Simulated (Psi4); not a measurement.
# CaI (SMILES [Ca][I]), step by step, part 2 of 2

Psi4 1.11.

### Step 5. The excited states at TDA-BLYP/def2-SVP (density fitting, core potential, save jk yes) (run 4)

cai.sdf reads:

```

     RDKit          3D

  2  1  0  0  0  0  0  0  0  0999 V2000
    0.0606    0.0780   -0.0111 Ca  0  0  0  0  0  1  0  0  0  0  0  0
   -0.0022    0.0225    2.8267 I   0  0  0  0  0  0  0  0  0  0  0  0
  2  1  1  0
M  RAD  1   1   2
M  END
$$$$
```

calc.py reads:

```python
import psi4
from rdkit import Chem

psi4.set_memory(1600000000)
psi4.set_num_threads(1)
psi4.core.set_output_file('cai.out', False)

rd = Chem.SDMolSupplier('cai.sdf', removeHs=False, sanitize=False)[0]
xyz = rd.GetConformer().GetPositions()
atoms = '\n'.join(f'{a.GetSymbol()} {x:.4f} {y:.4f} {z:.4f}' for a, (x, y, z) in zip(rd.GetAtoms(), xyz))
m = psi4.geometry('0 2\n' + atoms + '\nsymmetry c1')

psi4.set_options({
    'basis': 'def2-SVP',
    'reference': 'uks',
    'save_jk': True,
})

from psi4.driver.procrouting.response.scf_response import tdscf_excitations
e, wfn = psi4.energy("blyp", return_wfn=True)
states = tdscf_excitations(wfn, states=6, tda=True)
for k, s in enumerate(states, 1):
    print(f"root {k}: {s['EXCITATION ENERGY'] * 27.211386:.4f} eV  f = {s['OSCILLATOR STRENGTH (LEN)']:.4f}  {s['SYMMETRY']}")
print(f'total energy {e:.8f} hartree = {e * 27.211386:.5f} eV')
for k, v in sorted(psi4.core.scalar_variables().items()):
    print(f'{k:45s} {v:18.10f}')
```

On the command line:

```console
$ python calc.py
```

cai.out:

```text
=> Loading Basis Set <=

    Name: DEF2-SVP
    Role: ORBITAL
    Keyword: BASIS

    !!!  WARNING: ECP capability is in beta. Please check occupations closely.  !!!

         ---------------------------------------------------------
                                   SCF
                              UKS Reference
                        1 Threads,   1525 MiB Core
         ---------------------------------------------------------

  ==> Geometry <==

    Molecular point group: c1
    Full point group: C_inf_v

    Geometry (in Angstrom), charge = 0, multiplicity = 2:

       Center              X                  Y                   Z               Mass
    ------------   -----------------  -----------------  -----------------  -----------------
         CA           0.000000000000     0.000000000000    -2.159123115171    39.962590863000
         I           -0.000000000000    -0.000000000000     0.679914209346   126.904471900000

  Running in c1 symmetry.

  Rotational constants: A = ************  B =      0.06882  C =      0.06882 [cm^-1]
  Rotational constants: A = ************  B =   2063.07518  C =   2063.07518 [MHz]
  Nuclear repulsion =   93.196592749982457

  Charge       = 0
  Multiplicity = 2
  Electrons    = 45
  Nalpha       = 23
  Nbeta        = 22

  ==> Algorithm <==

  SCF Algorithm Type is DF.
  DIIS enabled.
  MOM disabled.
  Fractional occupation disabled.
  Guess Type is SAD.
  Energy threshold   = 1.00e-06
  Density threshold  = 1.00e-06
  Integral threshold = 1.00e-12

  ==> Primary Basis <==

  Basis Set: DEF2-SVP
    Blend: DEF2-SVP
    Number of shells: 20
    Number of basis functions: 50
    Number of Cartesian functions: 54
    Spherical Harmonics?: true
    Max angular momentum: 2

  Core potential: DEF2-SVP
    Number of shells: 4
    Number of ECP primitives: 29
    Number of ECP core electrons: 28
    Max angular momentum: 3

  ==> DFT Potential <==

   => LibXC <=

    Version 7.1.2

   => Composite Functional: BLYP <=

    BLYP GGA Exchange-Correlation Functional

    Deriv               =              1
    GGA                 =           TRUE
    Meta                =          FALSE

    Exchange Hybrid     =          FALSE
    MP2 Hybrid          =          FALSE

   => Exchange Functionals <=

    1.0000     XC_GGA_X_B88

   => Correlation Functionals <=

    1.0000     XC_GGA_C_LYP

   => LibXC Density Thresholds  <==

    XC_GGA_C_LYP:  1.00E-14
    XC_GGA_X_B88:  1.00E-15

   => Molecular Quadrature <=

    Radial Scheme          =       TREUTLER
    Pruning Scheme         =           NONE
    Nuclear Scheme         =       TREUTLER

    Blocking Scheme        =         OCTREE
    BS radius alpha        =              1
    Pruning alpha          =              1
    Radial Points          =             75
    Spherical Points       =            302
    Total Points           =          43590
    Total Blocks           =            456
    Max Points             =            255
    Max Functions          =             50
    Weights Tolerance      =       1.00E-15

   => Loading Basis Set <=

    Name: (DEF2-SVP AUX)
    Role: JKFIT
    Keyword: DF_BASIS_SCF

  ==> Integral Setup <==

  DFHelper Memory: AOs need 0.009 GiB; user supplied 1.068 GiB.
  SCF_SUBTYPE=INCORE selected. In-core MEM_DF algorithm will be used.
  Using in-core AOs.

  ==> MemDFJK: Density-Fitted J/K Matrices <==

    J tasked:                   Yes
    K tasked:                    No
    wK tasked:                   No
    Memory [MiB]:              1094
    Algorithm:                 Core
    Schwarz Cutoff:           1E-12
    Mask sparsity (%):       1.8400
    Fitting Condition:        1E-10

   => Auxiliary Basis Set <=

  Basis Set: (DEF2-SVP AUX)
    Blend: DEF2-UNIVERSAL-JKFIT
    Number of shells: 90
    Number of basis functions: 378
    Number of Cartesian functions: 512
    Spherical Harmonics?: true
    Max angular momentum: 5

  Cached 100.0% of DFT collocation blocks in 0.049 [GiB].

  Minimum eigenvalue in the overlap matrix is 1.8317955246E-02.
  Reciprocal condition number of the overlap matrix is 5.3787279330E-03.
    Using symmetric orthogonalization.

  ==> Pre-Iterations <==

  SCF Guess: Superposition of Atomic Densities via on-the-fly atomic UHF (no occupation information).

   -------------------------
    Irrep   Nso     Nmo
   -------------------------
     A         50      50
   -------------------------
    Total      50      50
   -------------------------

  ==> Iterations <==

                           Total Energy        Delta E     RMS |[F,P]|

   @DF-UKS iter SAD:  -972.30566939454127   -9.72306e+02   0.00000e+00
   @DF-UKS iter   1:  -974.90992056691880   -2.60425e+00   1.23279e-02 DIIS/ADIIS
   @DF-UKS iter   2:  -968.53185382684615    6.37807e+00   3.76097e-02 DIIS/ADIIS
   @DF-UKS iter   3:  -975.14727991787629   -6.61543e+00   6.10338e-03 DIIS/ADIIS
   @DF-UKS iter   4:  -975.14709122750662    1.88690e-04   4.48842e-03 DIIS/ADIIS
   @DF-UKS iter   5:  -975.20145113814306   -5.43599e-02   6.54303e-04 DIIS/ADIIS
   @DF-UKS iter   6:  -975.20207445300889   -6.23315e-04   3.98250e-04 DIIS/ADIIS
   @DF-UKS iter   7:  -975.20243297414686   -3.58521e-04   1.91414e-05 DIIS
   @DF-UKS iter   8:  -975.20243368245440   -7.08308e-07   4.28722e-06 DIIS
   @DF-UKS iter   9:  -975.20243372485379   -4.23994e-08   7.59509e-07 DIIS
  Energy and wave function converged.

  ==> Post-Iterations <==

   Electrons on quadrature grid:
      Nalpha   =   23.0000016118 ; deviation = 1.612e-06
      Nbeta    =   22.0000016097 ; deviation = 1.610e-06
      Ntotal   =   45.0000032215 ; deviation = 3.222e-06

   @Spin Contamination Metric:   1.479822690E-04
   @S^2 Expected:                7.500000000E-01
   @S^2 Observed:                7.501479823E-01
   @S   Expected:                5.000000000E-01
   @S   Observed:                5.000000000E-01

    Orbital Energies [Eh]
    ---------------------

    Alpha Occupied:

       1A   -144.416837     2A    -15.085454     3A    -12.298522
       4A    -12.298522     5A    -12.296471     6A     -6.557326
       7A     -4.618305     8A     -4.615470     9A     -4.615470
      10A     -1.755124    11A     -1.753889    12A     -1.753889
      13A     -1.751255    14A     -1.751200    15A     -1.707478
      16A     -1.028615    17A     -1.028614    18A     -1.024561
      19A     -0.578027    20A     -0.231256    21A     -0.203143
      22A     -0.203143    23A     -0.134371

    Alpha Virtual:

      24A     -0.069139    25A     -0.069137    26A     -0.065903
      27A     -0.065903    28A     -0.064666    29A     -0.022340
      30A     -0.022339    31A      0.013664    32A      0.074522
      33A      0.132765    34A      0.132765    35A      0.147968
      36A      0.147968    37A      0.159250    38A      0.359655
      39A      0.403950    40A      0.403950    41A      0.407301
      42A      0.441050    43A      0.441057    44A      0.507146
      45A      0.507146    46A      0.697827    47A     18.541492
      48A     18.541493    49A     18.661878    50A     55.857776

    Beta Occupied:

       1A   -144.416021     2A    -15.084486     3A    -12.297694
       4A    -12.297694     5A    -12.295211     6A     -6.557145
       7A     -4.617964     8A     -4.615374     9A     -4.615374
      10A     -1.754714    11A     -1.753567    12A     -1.753567
      13A     -1.751168    14A     -1.751114    15A     -1.704187
      16A     -1.025817    17A     -1.025816    18A     -1.019484
      19A     -0.577029    20A     -0.229219    21A     -0.202803
      22A     -0.202803

    Beta Virtual:

      23A     -0.107305    24A     -0.056936    25A     -0.056933
      26A     -0.050510    27A     -0.050509    28A     -0.050056
      29A     -0.004242    30A     -0.004240    31A      0.022541
      32A      0.082782    33A      0.150304    34A      0.150305
      35A      0.161992    36A      0.161993    37A      0.177792
      38A      0.362403    39A      0.404639    40A      0.404639
      41A      0.409312    42A      0.441776    43A      0.441783
      44A      0.509945    45A      0.509945    46A      0.701773
      47A     18.541634    48A     18.541634    49A     18.662465
      50A     55.857693

    Final Occupation by Irrep:
              A
    DOCC [    22 ]
    SOCC [     1 ]
    NA   [    23 ]
    NB   [    22 ]

  @DF-UKS Final Energy:  -975.20243372485379

   => Energetics <=

    Nuclear Repulsion Energy =             93.1965927499824573
    One-Electron Energy =               -1632.3398996480509595
    Two-Electron Energy =                 622.2560246089835800
    DFT Exchange-Correlation Energy =     -58.3151514357689322
    Empirical Dispersion Energy =           0.0000000000000000
    VV10 Nonlocal Energy =                  0.0000000000000000
    Total Energy =                       -975.2024337248537904

  UHF NO Occupations:
  HONO-2 :   21  A 1.9999899
  HONO-1 :   22  A 1.9999565
  HONO-0 :   23  A 1.0000000
  LUNO+0 :   24  A 0.0000435
  LUNO+1 :   25  A 0.0000101
  LUNO+2 :   26  A 0.0000101
  LUNO+3 :   27  A 0.0000035

Computation Completed

Properties will be evaluated at   0.000000,   0.000000,   0.000000 [a0]

Properties computed using the SCF density matrix

 Multipole Moments:

 ------------------------------------------------------------------------------------
     Multipole            Electronic (a.u.)      Nuclear  (a.u.)        Total (a.u.)
 ------------------------------------------------------------------------------------

 L = 1.  Multiply by 2.5417464519 to convert [e a0] to [Debye]
 Dipole X            :          0.0000107            0.0000000            0.0000107
 Dipole Y            :          0.0000065            0.0000000            0.0000065
 Dipole Z            :         47.6680000          -49.4817361           -1.8137361
 Magnitude           :                                                    1.8137361

 ------------------------------------------------------------------------------------

	total time  =          1 seconds =       0.02 minutes

******************************************************************************************
**********                               WARNING                                **********
**********       The names of excited state variables changed between 1.5       **********
**********     and 1.6. For a quick solution, remove the symmetry specifier     **********
**********   from the variable name. For full details, see 'Notes on Psivars'   **********
**********                        in the documentation.                         **********
******************************************************************************************

         ---------------------------------------------------------
                         TDSCF excitation energies
         ---------------------------------------------------------

  ==> Options <==

     Residual threshold  : 1.0000e-04
     Initial guess       : denominators
     Reference           : UHF
     Solver type         : TDA (Davidson)

  ==> Requested Excitations <==

      6 singlet states with A symmetry

  ==> Seeking the lowest 6 singlet states with A symmetry

                         Generalized Davidson Solver

  ==> Options <==

    Max number of iterations        = 60
    Eigenvector tolerance           = 1.0000e-04
    Max number of expansion vectors = 1200

  => Iterations <=
                           Max[D[value]]     Max[|R|]   # vectors
  DavidsonSolver iter   1:   9.47928e-02  4.08118e-02     24
  DavidsonSolver iter   2:   1.92845e-03  7.64568e-03     30
  DavidsonSolver iter   3:   1.22226e-04  2.57303e-03     36
  DavidsonSolver iter   4:   7.96278e-06  3.47613e-04     40
  DavidsonSolver iter   5:   1.67969e-07  6.65205e-05     41      Converged

******************************************************************************************
**********                               WARNING                                **********
**********  Length-gauge rotatory strengths are **NOT** gauge-origin invariant  **********
******************************************************************************************

                                    Excitation Energy         Total Energy        Oscillator Strength             Rotatory Strength
     #   Sym: GS->ES (Trans)        au              eV              au          au (length)    au (velocity)    au (length)    au (velocity)
    ---- -------------------- --------------- --------------- --------------- --------------- --------------- --------------- ---------------
     1        A->A (1 A)       0.05796         1.57723        -975.14447       0.0000          0.0000          0.0000         -0.0000
     2        A->A (1 A)       0.05796         1.57725        -975.14447       0.0000          0.0000          0.0000          0.0000
     3        A->A (1 A)       0.06743         1.83482        -975.13501       0.0473          0.0005          0.0000         -0.0000
     4        A->A (1 A)       0.06743         1.83484        -975.13500       0.0473          0.0005         -0.0000          0.0000
     5        A->A (1 A)       0.06960         1.89402        -975.13283       0.0658          0.0263         -0.0000          0.0000
     6        A->A (1 A)       0.09468         2.57644        -975.10775       0.0007          0.0016          0.0000         -0.0000

Contributing excitations
Only contributions with abs(coeff) > 1.00e-01 will be printed:

Excited State    1 (1 A):   0.05796 au   786.09 nm f = 0.0000
Alpha orbitals:
  Sums of squares: Xssq =  9.993689e-01
     23a (a) ->  25a (a)    0.999335 (99.867%)
Beta orbitals:
  Sums of squares: Xssq =  6.310842e-04

Excited State    2 (1 A):   0.05796 au   786.08 nm f = 0.0000
Alpha orbitals:
  Sums of squares: Xssq =  9.993690e-01
     23a (a) ->  24a (a)    0.999335 (99.867%)
Beta orbitals:
  Sums of squares: Xssq =  6.309632e-04

Excited State    3 (1 A):   0.06743 au   675.73 nm f = 0.0473
Alpha orbitals:
  Sums of squares: Xssq =  9.979975e-01
     23a (a) ->  27a (a)    0.983501 (96.727%)
     23a (a) ->  30a (a)   -0.168965 ( 2.855%)
Beta orbitals:
  Sums of squares: Xssq =  2.002504e-03

Excited State    4 (1 A):   0.06743 au   675.72 nm f = 0.0473
Alpha orbitals:
  Sums of squares: Xssq =  9.980000e-01
     23a (a) ->  26a (a)    0.983494 (96.726%)
     23a (a) ->  29a (a)   -0.169008 ( 2.856%)
Beta orbitals:
  Sums of squares: Xssq =  1.999970e-03

Excited State    5 (1 A):   0.06960 au   654.61 nm f = 0.0658
Alpha orbitals:
  Sums of squares: Xssq =  9.940614e-01
     23a (a) ->  28a (a)   -0.995337 (99.069%)
Beta orbitals:
  Sums of squares: Xssq =  5.938633e-03

Excited State    6 (1 A):   0.09468 au   481.22 nm f = 0.0007
Alpha orbitals:
  Sums of squares: Xssq =  1.488294e-02
     23a (a) ->  29a (a)    0.119495 ( 1.428%)
Beta orbitals:
  Sums of squares: Xssq =  9.851171e-01
     22a (b) ->  23a (b)   -0.991754 (98.358%)

******************************************************************************************
**********                               WARNING                                **********
**********       The names of excited state variables changed between 1.5       **********
**********     and 1.6. For a quick solution, remove the symmetry specifier     **********
**********   from the variable name. For full details, see 'Notes on Psivars'   **********
**********                        in the documentation.                         **********
******************************************************************************************
```

Standard output:

```text
root 1: 1.5772 eV  f = 0.0000  A
root 2: 1.5773 eV  f = 0.0000  A
root 3: 1.8348 eV  f = 0.0473  A
root 4: 1.8348 eV  f = 0.0473  A
root 5: 1.8940 eV  f = 0.0658  A
root 6: 2.5764 eV  f = 0.0007  A
total energy -975.20243372 hartree = -26536.60985 eV
CURRENT ENERGY                                   -975.2024337249
CURRENT REFERENCE ENERGY                         -975.2024337249
DD SOLVATION ENERGY                                 0.0000000000
DFT FUNCTIONAL TOTAL ENERGY                      -975.2024337249
DFT TOTAL ENERGY                                 -975.2024337249
DFT VV10 ENERGY                                     0.0000000000
DFT XC ENERGY                                     -58.3151514358
GRID ELECTRONS ALPHA                               23.0000016118
GRID ELECTRONS BETA                                22.0000016097
GRID ELECTRONS TOTAL                               45.0000032215
NUCLEAR REPULSION ENERGY                           93.1965927500
ONE-ELECTRON ENERGY                             -1632.3398996481
PCM POLARIZATION ENERGY                             0.0000000000
PE ENERGY                                           0.0000000000
SCF ITERATION ENERGY                             -975.2024337249
SCF ITERATIONS                                      9.0000000000
SCF TOTAL ENERGY                                 -975.2024337249
TWO-ELECTRON ENERGY                               622.2560246090
XC GRID RADIAL POINTS                              75.0000000000
XC GRID SPHERICAL POINTS                          302.0000000000
XC GRID TOTAL POINTS                            43590.0000000000
```

Wall time 4.5 s (1 thread of Intel Xeon 6975P-C (Granite Rapids), shared host); peak memory 0.33 GiB.

The roots found:

| excited state | energy (eV) | strength | label |
| --- | --- | --- | --- |
| 1 | 1.577 | 0.0000 | A 1 |
| 2 | 1.577 | 0.0000 | A 1 |
| 3 | 1.835 | 0.0473 | A 1 |
| 4 | 1.835 | 0.0473 | A 1 |
| 5 | 1.894 | 0.0658 | A 1 |
| 6 | 2.576 | 0.0007 | A 1 |

### Step 6. Results

This closing draws on all 2 parts.

| quantity | value |
| --- | --- |
| run 1, UBLYP/def2-SVP: total energy at the end | -975.20243 Eh |
| run 1, UBLYP/def2-SVP: dipole moment | 4.61 D |
| run 1, UBLYP/def2-SVP: HOMO energy (highest over α and β) | -3.66 eV |
| run 1, UBLYP/def2-SVP: LUMO energy (lowest over α and β) | -2.92 eV |
| run 1, UBLYP/def2-SVP: bond length | 2.839 Å |
| run 1, UBLYP/def2-SVP: ⟨S²⟩ | 0.750 |
| run 2, UBLYP/def2-SVP: harmonic wavenumber | 233 cm⁻¹ |
| run 2, UBLYP/def2-SVP: zero-point energy | 1.4 kJ/mol |
| run 2, UBLYP/def2-SVP: ideal-gas entropy at 400 K (symmetry number 1 as used) | 65.0 cal/(mol K) |
| run 3, UMP2/def2-TZVPP: total energy | -974.18613 Eh |
| run 3, UMP2/def2-TZVPP: HOMO energy (Hartree–Fock orbitals) (highest over α and β) | -6.10 eV |
| run 3, UMP2/def2-TZVPP: LUMO energy (Hartree–Fock orbitals) (lowest over α and β) | -0.10 eV |
| run 3, UMP2/def2-TZVPP: correlation energy (9 core orbitals frozen) | -681.5 mEh |
| run 3, UMP2/def2-TZVPP: ⟨S²⟩ of the reference determinant | 0.751 |
| run 4, TDA-BLYP/def2-SVP: ground-state or mean-field energy | -975.20243 Eh |
| run 4, TDA-BLYP/def2-SVP: dipole moment (BLYP Kohn–Sham density) | 4.61 D |
| run 4, TDA-BLYP/def2-SVP: HOMO energy (BLYP Kohn–Sham orbitals) (highest over α and β) | -3.66 eV |
| run 4, TDA-BLYP/def2-SVP: LUMO energy (BLYP Kohn–Sham orbitals) (lowest over α and β) | -2.92 eV |
| run 4, TDA-BLYP/def2-SVP: ⟨S²⟩ of the reference determinant | 0.750 |
| run 4, TDA-BLYP/def2-SVP: lowest excitation energy | 1.58 eV |

The optimisation (run 1, UBLYP/def2-SVP) took 4 steps and changed the energy by -0.024 eV. The one mode (run 2, UBLYP/def2-SVP) is real, so the shape is a minimum at this level. The brightest of the 6 transitions from the ground state lies at 1.83 eV (676 nm, f = 0.095, degenerate roots summed); the lowest, at 1.58 eV, has f = 0.000.
